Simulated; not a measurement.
# Monolayer AlN (honeycomb type, a generated structure): relaxation and tunnelling images

The task: relax monolayer AlN (honeycomb type, a generated structure) and compute the vacuum tail of its states by energy, as an STM tip samples it.

Program: an electronic-structure code. Level of theory: DFT PBE+D3(BJ), scalar-relativistic, plane waves, PAW. These are calculated values, not measurements.

## Step 1: The system as given

The structure is trigonal, space group P3m1 (No. 156). Conventional cell: a = 3.258 Å, b = 3.258 Å, c = 17.384 Å, α = 90.00°, β = 90.00°, γ = 120.00°. Al (site symmetry 3m) is surrounded by 3 N at 1.92 Å. N (site symmetry 3m) is surrounded by 3 Al at 1.92 Å.

As a file:

```cif
data_structure
_symmetry_space_group_name_H-M 'P3m1'
_symmetry_Int_Tables_number 156
_cell_length_a 3.2583
_cell_length_b 3.2583
_cell_length_c 17.3840
_cell_angle_alpha 90.000
_cell_angle_beta 90.000
_cell_angle_gamma 120.000
_cell_volume 159.84
loop_
_atom_site_label
_atom_site_type_symbol
_atom_site_symmetry_multiplicity
_atom_site_Wyckoff_symbol
_atom_site_fract_x
_atom_site_fract_y
_atom_site_fract_z
_atom_site_occupancy
Al1 Al 1 b 0.33333 0.66667 0.51104 1
N1 N 1 c 0.66667 0.33333 0.48896 1
```

Free-standing sheet.

## Step 2: Relaxing the sheet and its cell in the plane

input.yaml

```yaml
crystal:
  lattice:
    - [3.25834805, 0.0, 0.0]
    - [-1.62917402, 2.82181218, 0.0]
    - [0.0, 0.0, 17.3839998445]
  atoms:
    - { symbol: Al, position: [0.33333333, 0.66666667, 0.5110446344] }
    - { symbol: "N", position: [0.66666667, 0.33333333, 0.4889553656] }
basis:
  ecutwfc: 420.0
  fft_grid_basis: typed
kpoints:
  mp_grid: { grid: [12, 12, 1] }
hamiltonian:
  xc: pbe
  dispersion: d3bj
scf:
  occupations: { method: gaussian, width: 0.05 }
output:
  forces: true
  eigenvalues: true
  stress: true
efield:
  axis: 3
  dipole_correction: true
  ramp_width: 0.04
relax:
  adjacent_minimum: "off"
  f_tol: 0.02
  max_steps: 60
  cell: { fix: [c, alpha, beta], stress_tol: 0.05 }
```

Launch:

```sh
dft run input.yaml --threads 1 --pin off --max-ram 2211MiB --backend cpu --events-out ev --progress --plain --runs-dir out
```

The log of the run:

```text
Warning: RAYON_NUM_THREADS=1 ignored (pool sized by the plan → 1); use --threads N
Engine: dft, x86_64-unknown-linux-gnu
Pseudopotentials: kind: paw
Pseudopotential: Al, paw, valence charge 3, recommended cutoff 420 eV (normal), Al.paw
Pseudopotential: N, paw, valence charge 5, recommended cutoff 420 eV (normal), N.paw
Functional definition: PBE
  parameter kappa = 0.804
  parameter beta = 0.06672455060314922
  exchange = pbe_x(kappa = kappa, mu = beta*pi^2/3)
  correlation = pbe_c(beta = beta)
Crystal: 2 atoms, lattice volume = 159.836 Å³
Basis set: ecut = 420 eV, 3203 PW (Γ), exchange–correlation on 48×48×240 points (8 copies of the dense FFT grid, shifted against one another)
Bands: 8, of which v1, the nominal top of the filled ones, is band 4 counted from 1 (3 counted from 0)
Symmetry: 6 space group operations
Space group: P3m1 (ITA 156), of the structure as read, at distance tolerance 5.4e-5 Å
k-points: 19 of 144 (time reversal used)
Non-local potential: Al, projectors of the file, l = 0: 2, l = 1: 2, l = 2: 1
Non-local potential: N, projectors of the file, l = 0: 2, l = 1: 2, l = 2: 1
PAW form: soft (Blöchl's): semilocal exchange-correlation on the pseudo side does not see the compensation charge
PAW one-centre angular grid: Al, 110 points (default); XC on 64 Gauss nodes
PAW one-centre angular grid: N, 110 points (default); XC on 64 Gauss nodes
Initial density: superposition of atomic densities (neutral atoms: chi_scale 0, normalization atom), corrected by the library's trained network
Initial wavefunctions: pseudopotential atomic-orbital guess
Functional: x = pbe(κ = 0.804, μ = 0.2195149727645171), c = pbe(β = 0.06672455060314922)
SCF iter   1: F=—  HF=-922.770559 eV  |F-HF|=—  |Δ(HF+E_count)|=         —  Δρ=1.91e-3  dr2=5.40e-3  ethr=1.77e-3  p=0.118 e·Å  D=1.34e-1 V/Å  ΔV_dip=-2.33 eV  dr2_dipole=2.52e-4  V_vac-E_F(+/−)=3.40/5.73 eV  ⟨swp⟩=7.1  Hψ=1428  notcnv=0
efield: sawtooth ramp at fractional position 0.9800 (placed from the atoms, in the widest stretch of the axis that holds none; the zero of the levels goes with the place), width 0.0400; the density the first Hamiltonian is built on has a dipole p = 0.118 e·Å; the dipole correction subtracts the counter field D = 1.34e-1 V/Å, which shifts the + side's vacuum level by -2.33 eV against the − side's; the planar-averaged density in the ramp window peaks in size at 1.4e-5 e/Å³
preconditioner: auto → none  [insulator: Δε(μ)=2.020 eV  Ē_g=10.558 eV  σ=0.050 eV  W_gap=1.00  n_scr=8 (ndim 8)  ℏωp=8.3 eV  f_vac=0.719  D(μ)=0.00/eV (n_scr^D=0)  ε∞_Penn≈1.6]
SCF iter   2: F=—  HF=-922.773878 eV  |F-HF|=—  |Δ(HF+E_count)|=   3.32e-3  Δρ=1.23e-3  dr2=7.05e-3  ethr=6.75e-5  p=0.129 e·Å  D=1.46e-1 V/Å  ΔV_dip=-2.54 eV  dr2_dipole=1.34e-3  V_vac-E_F(+/−)=3.27/5.81 eV  ⟨swp⟩=3.1  Hψ=459  notcnv=0
SCF iter   3: F=—  HF=-922.772843 eV  |F-HF|=—  |Δ(HF+E_count)|=   1.03e-3  Δρ=7.58e-4  dr2=9.37e-4  ethr=6.75e-5  p=0.117 e·Å  D=1.32e-1 V/Å  ΔV_dip=-2.30 eV  dr2_dipole=1.97e-5  V_vac-E_F(+/−)=3.42/5.72 eV  ⟨swp⟩=2.5  Hψ=276  notcnv=0
SCF iter   4: F=—  HF=-922.773123 eV  |F-HF|=—  |Δ(HF+E_count)|=   2.80e-4  Δρ=2.09e-4  dr2=9.38e-5  ethr=1.17e-5  p=0.114 e·Å  D=1.30e-1 V/Å  ΔV_dip=-2.25 eV  dr2_dipole=6.68e-6  V_vac-E_F(+/−)=3.42/5.67 eV  ⟨swp⟩=2.8  Hψ=291  notcnv=0
SCF iter   5: F=—  HF=-922.773083 eV  |F-HF|=—  |Δ(HF+E_count)|=   3.96e-5  Δρ=3.54e-5  dr2=4.12e-6  ethr=1.17e-6  p=0.115 e·Å  D=1.30e-1 V/Å  ΔV_dip=-2.25 eV  dr2_dipole=5.23e-7  V_vac-E_F(+/−)=3.42/5.67 eV  ⟨swp⟩=2.7  Hψ=276  notcnv=0
SCF iter   6: F=—  HF=-922.773088 eV  |F-HF|=—  |Δ(HF+E_count)|=   4.20e-6  Δρ=9.79e-6  dr2=2.01e-7  ethr=5.15e-8  p=0.115 e·Å  D=1.30e-1 V/Å  ΔV_dip=-2.26 eV  dr2_dipole=2.30e-8  V_vac-E_F(+/−)=3.42/5.68 eV  ⟨swp⟩=2.3  Hψ=240  notcnv=0
iter 7 did not close the SCF: its close was put off until two iterations running show no level that it waits for move by more than its bar (scf_convergence_deferred on its scf_iter line)
SCF iter   7: F=-922.773088 eV  HF=-922.773088 eV  |F-HF|=3.03e-9  |Δ(HF+E_count)|=   4.87e-7  Δρ=1.78e-6  dr2=6.81e-9  ethr=1.25e-9  p=0.115 e·Å  D=1.30e-1 V/Å  ΔV_dip=-2.26 eV  dr2_dipole=6.69e-10  V_vac-E_F(+/−)=3.42/5.67 eV  ⟨swp⟩=10.1  Hψ=999  notcnv=0
iter 8 did not close the SCF: its close was put off until two iterations running show no level that it waits for move by more than its bar (scf_convergence_deferred on its scf_iter line)
SCF iter   8: F=-922.773088 eV  HF=-922.773088 eV  |F-HF|=1.64e-10  |Δ(HF+E_count)|=   5.75e-9  Δρ=4.11e-7  dr2=6.35e-10  ethr=8.51e-11  p=0.115 e·Å  D=1.30e-1 V/Å  ΔV_dip=-2.26 eV  dr2_dipole=1.04e-10  V_vac-E_F(+/−)=3.42/5.67 eV  ⟨swp⟩=1.9  Hψ=481  notcnv=0
SCF iter   9: F=-922.773088 eV  HF=-922.773088 eV  |F-HF|=3.29e-11  |Δ(HF+E_count)|=  1.83e-10  Δρ=1.18e-7  dr2=5.99e-11  ethr=7.93e-12  p=0.115 e·Å  D=1.30e-1 V/Å  ΔV_dip=-2.26 eV  dr2_dipole=1.36e-11  V_vac-E_F(+/−)=3.42/5.67 eV  ⟨swp⟩=1.1  Hψ=449  notcnv=0
SCF 1 converged in 9 iterations: F = -922.773088 eV  dr2 = 5.99e-11
relax step   1: F+E_penalty+E_count = -922.77308815 eV  Δ(F+E_penalty+E_count) = +0.000e0 eV  max|allowed force component| = 2.366e0 eV/Å  Δτ_max = 0.0000 Å  P = -3.169 GPa  Ω = 159.836 Å³  fix = [c, alpha, beta]  reactions: c -0.910 GPa  (9 SCF iters, dr2 threshold 1.00e-7 eV, accepted)
Crystal: 2 atoms, lattice volume = 159.999 Å³
Initial density: handed on by an earlier stage of this run
Initial wavefunctions: those handed on with the density
SCF iter   1: F=—  HF=-923.314593 eV  |F-HF|=—  |Δ(HF+E_count)|=         —  Δρ=1.02e-2  dr2=3.45e-1  ethr=3.10e-3  p=0.115 e·Å  D=1.30e-1 V/Å  ΔV_dip=-2.26 eV  dr2_dipole=4.07e-2  V_vac-E_F(+/−)=3.36/5.62 eV  ⟨swp⟩=6.5  Hψ=1234  notcnv=0
efield: sawtooth ramp at fractional position 0.9800 (handed on by an earlier solve), width 0.0400; the density the first Hamiltonian is built on has a dipole p = 0.115 e·Å; the dipole correction subtracts the counter field D = 1.30e-1 V/Å, which shifts the + side's vacuum level by -2.26 eV against the − side's; the planar-averaged density in the ramp window peaks in size at 1.8e-7 e/Å³
preconditioner: auto → none  [insulator: Δε(μ)=2.486 eV  Ē_g=11.125 eV  σ=0.050 eV  W_gap=1.00  n_scr=8 (ndim 8)  ℏωp=8.3 eV  f_vac=0.721  D(μ)=0.00/eV (n_scr^D=0)  ε∞_Penn≈1.6]
SCF iter   2: F=—  HF=-923.233842 eV  |F-HF|=—  |Δ(HF+E_count)|=   8.08e-2  Δρ=5.24e-3  dr2=1.05e-1  ethr=3.10e-3  p=-0.019 e·Å  D=-2.18e-2 V/Å  ΔV_dip=0.38 eV  dr2_dipole=1.49e-2  V_vac-E_F(+/−)=4.17/3.79 eV  ⟨swp⟩=2.4  Hψ=453  notcnv=0
SCF iter   3: F=—  HF=-923.204074 eV  |F-HF|=—  |Δ(HF+E_count)|=   2.98e-2  Δρ=1.42e-3  dr2=1.56e-3  ethr=1.31e-3  p=0.033 e·Å  D=3.70e-2 V/Å  ΔV_dip=-0.64 eV  dr2_dipole=6.24e-5  V_vac-E_F(+/−)=3.80/4.44 eV  ⟨swp⟩=3.0  Hψ=454  notcnv=0
SCF iter   4: F=—  HF=-923.204805 eV  |F-HF|=—  |Δ(HF+E_count)|=   7.32e-4  Δρ=3.72e-4  dr2=3.43e-4  ethr=1.95e-5  p=0.026 e·Å  D=2.93e-2 V/Å  ΔV_dip=-0.51 eV  dr2_dipole=3.43e-5  V_vac-E_F(+/−)=3.84/4.35 eV  ⟨swp⟩=2.3  Hψ=318  notcnv=0
SCF iter   5: F=—  HF=-923.204825 eV  |F-HF|=—  |Δ(HF+E_count)|=   1.96e-5  Δρ=2.13e-4  dr2=7.00e-5  ethr=4.29e-6  p=0.028 e·Å  D=3.17e-2 V/Å  ΔV_dip=-0.55 eV  dr2_dipole=6.29e-7  V_vac-E_F(+/−)=3.81/4.36 eV  ⟨swp⟩=2.5  Hψ=242  notcnv=0
SCF iter   6: F=—  HF=-923.204719 eV  |F-HF|=—  |Δ(HF+E_count)|=   1.06e-4  Δρ=3.60e-5  dr2=2.09e-6  ethr=8.75e-7  p=0.028 e·Å  D=3.13e-2 V/Å  ΔV_dip=-0.54 eV  dr2_dipole=1.09e-7  V_vac-E_F(+/−)=3.82/4.36 eV  ⟨swp⟩=2.4  Hψ=219  notcnv=0
SCF iter   7: F=-923.204722 eV  HF=-923.204721 eV  |F-HF|=8.67e-8  |Δ(HF+E_count)|=   2.04e-6  Δρ=5.48e-6  dr2=5.81e-8  ethr=2.50e-9  p=0.028 e·Å  D=3.12e-2 V/Å  ΔV_dip=-0.54 eV  dr2_dipole=5.49e-10  V_vac-E_F(+/−)=3.82/4.36 eV  ⟨swp⟩=8.3  Hψ=979  notcnv=0
SCF 2 converged in 7 iterations: F = -923.204722 eV  dr2 = 5.81e-8
relax step   2: F+E_penalty+E_count = -923.20472153 eV  Δ(F+E_penalty+E_count) = -4.316e-1 eV  max|allowed force component| = 5.233e-1 eV/Å  Δτ_max = 0.1503 Å  P = -2.845 GPa  Ω = 159.999 Å³  energy of the carried Pulay correction = -6.523e-5 eV  fix = [c, alpha, beta]  reactions: c -0.046 GPa  (7 SCF iters, dr2 threshold 2.00e-7 eV, accepted)
Crystal: 2 atoms, lattice volume = 150.770 Å³
Basis set: ecut = 420 eV, 2891 PW (Γ), exchange–correlation on 48×48×240 points (8 copies of the dense FFT grid, shifted against one another)
iter 1 solved again at ethr=2.16e-3 eV; its pass at ethr=3.10e-3 eV (dr2=1.73e-1 eV) is discarded
SCF iter   1: F=—  HF=-923.452061 eV  |F-HF|=—  |Δ(HF+E_count)|=         —  Δρ=8.86e-3  dr2=1.76e-1  ethr=2.16e-3  p=0.026 e·Å  D=3.12e-2 V/Å  ΔV_dip=-0.54 eV  dr2_dipole=3.86e-3  V_vac-E_F(+/−)=4.14/4.68 eV  ⟨swp⟩=1.0  Hψ=1413  notcnv=0
efield: sawtooth ramp at fractional position 0.9800 (handed on by an earlier solve), width 0.0400; the density the first Hamiltonian is built on has a dipole p = 0.026 e·Å; the dipole correction subtracts the counter field D = 3.12e-2 V/Å, which shifts the + side's vacuum level by -0.54 eV against the − side's; the planar-averaged density in the ramp window peaks in size at 1.3e-7 e/Å³
preconditioner: auto → none  [insulator: Δε(μ)=3.081 eV  Ē_g=11.754 eV  σ=0.050 eV  W_gap=1.00  n_scr=8 (ndim 8)  ℏωp=8.6 eV  f_vac=0.722  D(μ)=0.00/eV (n_scr^D=0)  ε∞_Penn≈1.5]
SCF iter   2: F=—  HF=-923.417990 eV  |F-HF|=—  |Δ(HF+E_count)|=   3.41e-2  Δρ=6.32e-3  dr2=6.08e-2  ethr=2.16e-3  p=-0.014 e·Å  D=-1.69e-2 V/Å  ΔV_dip=0.29 eV  dr2_dipole=1.70e-3  V_vac-E_F(+/−)=3.95/3.66 eV  ⟨swp⟩=3.0  Hψ=474  notcnv=0
SCF iter   3: F=—  HF=-923.401341 eV  |F-HF|=—  |Δ(HF+E_count)|=   1.66e-2  Δρ=1.11e-3  dr2=1.22e-3  ethr=7.60e-4  p=0.003 e·Å  D=3.09e-3 V/Å  ΔV_dip=-0.05 eV  dr2_dipole=9.66e-6  V_vac-E_F(+/−)=3.95/4.00 eV  ⟨swp⟩=2.6  Hψ=341  notcnv=0
SCF iter   4: F=—  HF=-923.400851 eV  |F-HF|=—  |Δ(HF+E_count)|=   4.90e-4  Δρ=1.89e-4  dr2=1.94e-4  ethr=1.52e-5  p=-0.001 e·Å  D=-1.74e-3 V/Å  ΔV_dip=0.03 eV  dr2_dipole=3.22e-5  V_vac-E_F(+/−)=3.93/3.90 eV  ⟨swp⟩=2.2  Hψ=272  notcnv=0
SCF iter   5: F=—  HF=-923.400680 eV  |F-HF|=—  |Δ(HF+E_count)|=   1.71e-4  Δρ=7.17e-5  dr2=6.60e-6  ethr=2.43e-6  p=0.001 e·Å  D=1.07e-3 V/Å  ΔV_dip=-0.02 eV  dr2_dipole=1.49e-7  V_vac-E_F(+/−)=3.90/3.92 eV  ⟨swp⟩=2.2  Hψ=211  notcnv=0
SCF iter   6: F=—  HF=-923.400681 eV  |F-HF|=—  |Δ(HF+E_count)|=   1.52e-6  Δρ=1.74e-5  dr2=4.05e-7  ethr=8.25e-8  p=0.001 e·Å  D=9.61e-4 V/Å  ΔV_dip=-0.02 eV  dr2_dipole=4.63e-8  V_vac-E_F(+/−)=3.91/3.92 eV  ⟨swp⟩=2.7  Hψ=234  notcnv=0
SCF iter   7: F=-923.400682 eV  HF=-923.400682 eV  |F-HF|=5.43e-9  |Δ(HF+E_count)|=   2.56e-7  Δρ=3.03e-6  dr2=1.47e-8  ethr=2.50e-9  p=0.001 e·Å  D=8.51e-4 V/Å  ΔV_dip=-0.01 eV  dr2_dipole=1.43e-9  V_vac-E_F(+/−)=3.91/3.92 eV  ⟨swp⟩=7.9  Hψ=921  notcnv=0
SCF 3 converged in 7 iterations: F = -923.400682 eV  dr2 = 1.47e-8
relax step   3: F+E_penalty+E_count = -923.40068158 eV  Δ(F+E_penalty+E_count) = -1.960e-1 eV  max|allowed force component| = 1.206e-2 eV/Å  Δτ_max = 0.0407 Å  P = -1.000 GPa  Ω = 150.770 Å³  energy of the carried Pulay correction = +3.745e-3 eV  fix = [c, alpha, beta]  reactions: c +0.018 GPa  (7 SCF iters, dr2 threshold 2.00e-7 eV, accepted)
[... 12 lines left out ...]
relax step   4: F+E_penalty+E_count = -923.42103987 eV  Δ(F+E_penalty+E_count) = -2.036e-2 eV  max|allowed force component| = 1.692e-3 eV/Å  Δτ_max = 0.0008 Å  P = +0.233 GPa  Ω = 146.006 Å³  energy of the carried Pulay correction = +5.802e-3 eV  fix = [c, alpha, beta]  reactions: c +0.027 GPa  (6 SCF iters, dr2 threshold 2.00e-7 eV, accepted)
[... 10 lines left out ...]
relax step   5: F+E_penalty+E_count = -923.42153152 eV  Δ(F+E_penalty+E_count) = -4.916e-4 eV  max|allowed force component| = 4.367e-4 eV/Å  Δτ_max = 0.0002 Å  P = +0.011 GPa  Ω = 146.802 Å³  energy of the carried Pulay correction = +5.454e-3 eV  fix = [c, alpha, beta]  reactions: c +0.025 GPa  (5 SCF iters, dr2 threshold 2.00e-7 eV, accepted)
Initial wavefunctions: pseudopotential atomic-orbital guess (no wavefunctions were taken with the density)
iter 1 solved again at ethr=2.77e-7 eV; its pass at ethr=3.10e-3 eV (dr2=2.22e-5 eV) is discarded
SCF iter   1: F=—  HF=-923.418450 eV  |F-HF|=—  |Δ(HF+E_count)|=         —  Δρ=1.38e-4  dr2=3.55e-6  ethr=2.77e-7  p=0.000 e·Å  D=4.69e-5 V/Å  ΔV_dip=-0.00 eV  dr2_dipole=3.43e-9  V_vac-E_F(+/−)=3.86/3.86 eV  ⟨swp⟩=3.5  Hψ=1900  notcnv=0
efield: sawtooth ramp at fractional position 0.9800 (handed on by an earlier solve), width 0.0400; the density the first Hamiltonian is built on has a dipole p = 0.000 e·Å; the dipole correction subtracts the counter field D = 4.69e-5 V/Å, which shifts the + side's vacuum level by -0.00 eV against the − side's; the planar-averaged density in the ramp window peaks in size at 1.4e-7 e/Å³
preconditioner: auto → none  [insulator: Δε(μ)=2.917 eV  Ē_g=11.502 eV  σ=0.050 eV  W_gap=1.00  n_scr=8 (ndim 8)  ℏωp=8.7 eV  f_vac=0.728  D(μ)=0.00/eV (n_scr^D=0)  ε∞_Penn≈1.6]
SCF iter   2: F=—  HF=-923.418356 eV  |F-HF|=—  |Δ(HF+E_count)|=   9.34e-5  Δρ=6.82e-5  dr2=1.26e-6  ethr=4.43e-8  p=0.000 e·Å  D=8.83e-7 V/Å  ΔV_dip=-0.00 eV  dr2_dipole=1.66e-9  V_vac-E_F(+/−)=3.86/3.86 eV  ⟨swp⟩=2.0  Hψ=228  notcnv=0
SCF iter   3: F=—  HF=-923.418349 eV  |F-HF|=—  |Δ(HF+E_count)|=   7.39e-6  Δρ=3.06e-5  dr2=3.61e-7  ethr=1.57e-8  p=0.000 e·Å  D=3.88e-5 V/Å  ΔV_dip=-0.00 eV  dr2_dipole=1.68e-9  V_vac-E_F(+/−)=3.86/3.86 eV  ⟨swp⟩=2.0  Hψ=209  notcnv=0
SCF iter   4: F=—  HF=-923.418349 eV  |F-HF|=—  |Δ(HF+E_count)|=   6.69e-7  Δρ=2.39e-6  dr2=2.64e-9  ethr=4.51e-9  p=0.000 e·Å  D=1.49e-5 V/Å  ΔV_dip=-0.00 eV  dr2_dipole=1.07e-10  V_vac-E_F(+/−)=3.86/3.86 eV  ⟨swp⟩=2.0  Hψ=228  notcnv=0
SCF iter   5: F=—  HF=-923.418349 eV  |F-HF|=—  |Δ(HF+E_count)|=   4.69e-9  Δρ=5.75e-7  dr2=2.59e-9  ethr=3.30e-11  p=0.000 e·Å  D=3.02e-5 V/Å  ΔV_dip=-0.00 eV  dr2_dipole=5.11e-10  V_vac-E_F(+/−)=3.86/3.86 eV  ⟨swp⟩=2.2  Hψ=224  notcnv=0
SCF iter   6: F=-923.418349 eV  HF=-923.418349 eV  |F-HF|=4.21e-12  |Δ(HF+E_count)|=  7.41e-10  Δρ=1.04e-7  dr2=8.52e-12  ethr=1.00e-12  p=0.000 e·Å  D=1.95e-5 V/Å  ΔV_dip=-0.00 eV  dr2_dipole=3.48e-13  V_vac-E_F(+/−)=3.86/3.86 eV  ⟨swp⟩=6.0  Hψ=778  notcnv=0
SCF 6 converged in 6 iterations: F = -923.418349 eV  dr2 = 8.52e-12
relax step   6: F+E_penalty+E_count = -923.41834949 eV  Δ(F+E_penalty+E_count) = +3.182e-3 eV  max|allowed force component| = 2.635e-4 eV/Å  Δτ_max = 0.0000 Å  P = -0.032 GPa  Ω = 146.802 Å³  fix = [c, alpha, beta]  reactions: c -0.003 GPa  stress off target by 4.72e-2 GPa on what of the cell is left free  SCF on the basis re-selected at this cell (its energy is not comparable with the rows above)  (6 SCF iters)
basis re-selected at this cell: Δ(F+E_penalty+E_count) = +3.182e-3 eV, ΔP = -0.043 GPa vs the last step (what re-selecting the basis moved, of the pressure what is left beyond the Pulay correction that the steps carried, after the strain that the cell walked since its last selection, with what the two solves' SCF thresholds leave and, on support functions, any second-order correction that the steps lacked; it is no measure of the basis error at this ecutwfc). This SCF's stress stands 4.72e-2 GPa from its target on what of the cell is left free (relax.cell.stress_tol is 5.00e-2 GPa) and its largest allowed force component is 2.63e-4 eV/Å (relax.f_tol is 2.00e-2 eV/Å): within both
SCF converged after 6 iterations
Free energy (F): -923.418349 eV
Harris-Foulkes:  -923.418349 eV  (|F-HF|=4.21e-12)
Internal energy: -923.418349 eV  (E = F + TS)
E sigma→0 (E₀):  -923.418349 eV
Fermi energy:    -2.095253 eV
Dipole field:    D = 0.000020 V/Å  (p = 0.000017 e·Å, saw-weighted, corrected)
Work function:   Φ+ = 3.8607 eV   Φ− = 3.8611 eV
Levels:          The Fermi level and band energies are counted from a zero that moves with the ramp; work functions are not
--- Per-component energies (eV) ---
  E_band       = -66.196707
  E_kinetic    = 155.896944
  E_local      = -1843.106358  (includes V_loc(G=0)·N_el)
  E_nonlocal   = 56.019554
  E_hartree    = 846.901349
  E_xc         = -100.103338
  E_vxc        = -105.511869  (∫ρ·V_xc dr)
  E_paw        = -595.207112  (= ΣΔE_a)
  E_vpaw       = -23.297769  (= ΣTr[D̂ρ^β])
  E_aug_tail   = 0.000095  (compensation charges beyond the density's cutoff)
  E_efield     = 0.000000  (sawtooth field / dipole correction)
  E_vefield    = 0.000000  (∫n·V_field dr)
  E_ewald      = 556.365576
  E_disp       = -0.185060  (pairwise vdW)
  E_smearing   = -0.000000  (= −TS)
  E_closure    = 0.000000  (closes the sum)
  Σ components = -923.418349   (vs F -923.418349, Δ=0.00e0)
--- Forces (eV/Å), atoms counted from 1 ---
  atom   1  Al     0.00000000     0.00000000    -0.00026474
  atom   2  N     -0.00000000    -0.00000000     0.00026225
  max |Σ_I F_I| component: 2.49e-6 eV/Å
--- Stress (GPa, compression-positive) ---
       -0.047159       0.000000       0.000000
        0.000000      -0.047159       0.000000
        0.000000       0.000000      -0.002737
  P = ⅓ Tr σ = -0.0324 GPa (-0.324 kbar)
--- Band table (eV; the first three rows and the last of 19) ---
  k-point 0: bands = ["-17.2379", "-5.8125", "-4.2652", "-4.2652", "-0.6368", "1.3426", "1.7725", "2.8485"]
  k-point 1: bands = ["-17.1633", "-5.7173", "-4.6478", "-4.3208", "-0.3771", "1.4536", "1.9293", "3.0308"]
  k-point 2: bands = ["-16.9497", "-5.5288", "-5.4404", "-4.4674", "0.2189", "1.7608", "2.3806", "3.4253"]
  k-point 18: bands = ["-15.6583", "-7.3799", "-7.1580", "-3.5543", "2.4968", "4.5566", "4.7552", "5.6069"]
--- Relaxed structure (5 steps of the walk, 5 accepted, 1 SCFs on fresh bases) ---
  F+E_penalty+E_count = -923.41834949 eV   max|allowed force component| = 2.635e-4 eV/Å   (the final SCF, on the basis selected at the relaxed cell)
  cell:  # Å, volume = 146.8016 Å³
    - [3.1226639882837683, -2.7665413365002534e-9, 2.4827579513878228e-127]
    - [-1.5613319917459891, 2.7043063427198466, -4.951506651992967e-127]
    - [1.3246056945404978e-126, -2.285653856528388e-126, 17.3839998445]
  atoms:
    - { symbol: Al, position: [0.33333333333333337, 0.6666666666666667, 0.5000013192243572] }
    - { symbol: N, position: [0.6666666666666667, 0.3333333333333335, 0.499998680775643] }
```

It took 44 s on 1 thread of AMD EPYC, shared host; peak memory 0.43 GiB.

The steps of the relaxation:

| step | energy from step 1 (eV/cell) | largest force component (eV/Å) |
| --- | --- | --- |
| 1 | 0.0000 | 2.3662 |
| 2 | -0.4316 | 0.5233 |
| 3 | -0.6276 | 0.0121 |
| 4 | -0.6480 | 0.0017 |
| 5 | -0.6484 | 0.0004 |
| 6 | -0.6453 | 0.0003 |

Step 1 is the start. Step 6 repeats the geometry before it on a plane-wave basis chosen anew for that cell, so its energy need not be comparable with the rows above.

|  | before | after | change |
| --- | --- | --- | --- |
| a (Å) | 3.258 | 3.123 | -4.2 % |
| b (Å) | 3.258 | 3.123 | -4.2 % |
| γ (°) | 120.00 | 120.00 | +0.0 % |
| thickness between outer atoms (Å) | 0.384 | 0.000 | -100.0 % |

A dipole layer in the vacuum cancels the field that periodic copies would set up if the slab's two faces differ.

From the log: gap on the mesh 2.92 eV.

## Step 3: The cell for the images

Clean surface before relaxation. Layers, bottom to top:

```csv
plane,atoms per cell,height over the lowest (Å)
1,AlN,0.00
```

(Continued in part 2 of 2.)
